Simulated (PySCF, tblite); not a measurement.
# C₆H₁₁AsS: geometry, infrared bands and NMR shifts

Aim: predict the infrared bands and NMR shifts of C₆H₁₁AsS (`C=CCC(=S)CC[AsH2]`).

Computed with tblite 0.8.0 and PySCF 2.14.0, with density-fitted response routines of our own, on a single molecule in the gas phase. Atoms count from 0, in the outputs and in this text.

### 1 Starting geometry

19 atoms, charge 0, multiplicity 1; geometry from: force field or distance geometry start.

Bonds of the start (Å): C0–C1 1.32, C1–C2 1.50, C2–C3 1.45, C3–S4 1.46, C3–C5 1.47, C5–C6 1.53, C6–As7 1.99, C0–H8 1.08, C0–H9 1.10, C1–H10 1.11, C2–H11 1.13, C2–H12 1.10, C5–H13 1.12, C5–H14 1.14, C6–H15 1.10, C6–H16 1.08, As7–H17 1.54, As7–H18 1.58.

### 2 Geometry optimisation with GFN2-xTB

Job settings and geometry (Å):

```
{"job": {"kind": "relax", "xc": "GFN2-xTB", "basis": "xTB"}, "charge": 0, "multiplicity": 1}
C     -2.418100     1.214300    -0.322700
C     -2.124500     0.177400     0.448100
C     -1.435800    -1.052500    -0.075100
C     -0.148800    -1.320500     0.543700
S      0.003700    -2.594000     1.246600
C      1.013600    -0.425200     0.542400
C      1.520900    -0.095700    -0.860100
As     3.072600     1.116300    -0.570500
H     -2.200300     1.234400    -1.380400
H     -2.920000     2.046800     0.186500
H     -2.370900     0.203100     1.529100
H     -2.139500    -1.903600     0.175300
H     -1.307200    -0.945400    -1.162900
H      1.860200    -0.878400     1.124800
H      0.684200     0.572200     0.975000
H      1.915500    -0.993200    -1.366600
H      0.784300     0.419200    -1.465700
H      2.507300     2.542400    -0.391800
H      3.693100     0.691700     0.816900
```

The run is started by

```console
OMP_NUM_THREADS=1 python probes_run.py task.json out
```

The driver reads the jobs from task.json and runs them one after another.

**Question.** This job is followed by: GFN2-xTB harmonic vibrations, gas phase; GIAO PBE0/pcSseg-1 NMR shielding, non-relativistic, gas phase. Predict these results of the whole session: strongest single infrared mode (GFN2-xTB); zero-point energy (GFN2-xTB); ¹³C shifts against TMS (PBE0/pcSseg-1); ¹H shifts against TMS (PBE0/pcSseg-1, means over atoms taken as alike); ³³S shifts against CS2 (PBE0/pcSseg-1); ⁷⁵As shifts against AsH3 (PBE0/pcSseg-1).

The runs gave:

| quantity | value |
| --- | --- |
| strongest single infrared mode (GFN2-xTB) | 1920 cm⁻¹, 725 km/mol |
| zero-point energy (GFN2-xTB) | 91.3 kcal/mol |
| ¹³C shifts against TMS (PBE0/pcSseg-1) | 281.3, 146.1, 125.9, 62.7, 61.8, 24.2 ppm |
| ¹H shifts against TMS (PBE0/pcSseg-1, means over atoms taken as alike) | 6.16, 5.66, 5.61, 4.05, 3.58, 3.00, 1.54 ppm |
| ³³S shifts against CS2 (PBE0/pcSseg-1) | 1026 ppm |
| ⁷⁵As shifts against AsH3 (PBE0/pcSseg-1) | 345 ppm |

Relaxing lowered the energy by 1.801 eV in 85 steps; the close pair that moved most is C3–S4, from 1.463 to 1.625 Å. The lowest mode is imaginary (24i cm⁻¹), so the xTB geometry is not a minimum. The strongest single mode, at 1920 cm⁻¹, moves mainly H17. Unscaled tight-binding wavenumbers are off by several per cent, some by more. Its intensities can rank the bands wrongly. C3 (thiocarbonyl carbon) lies farthest downfield among carbon, at 281.3 ppm; the small n→π* gap of C=S deshields it strongly. The most deshielded hydrogen is H10 (hydrogen on an alkene CH), at 6.16 ppm: olefinic region. At PBE0/pcSseg-1: Shielding is most anisotropic at S4 (span 2257 ppm, paramagnetic term -1580 ppm). Spin-orbit coupling is left out, which matters for shieldings and couplings at and beside the heavy atoms.

Wall-clock times with 19 atoms in the input: PBE0/pcSseg-1 NMR shielding in PySCF, 95 s, on one thread of Arm Neoverse N1. Time covers all that its run computed. The hosts were shared, so the times are rough.
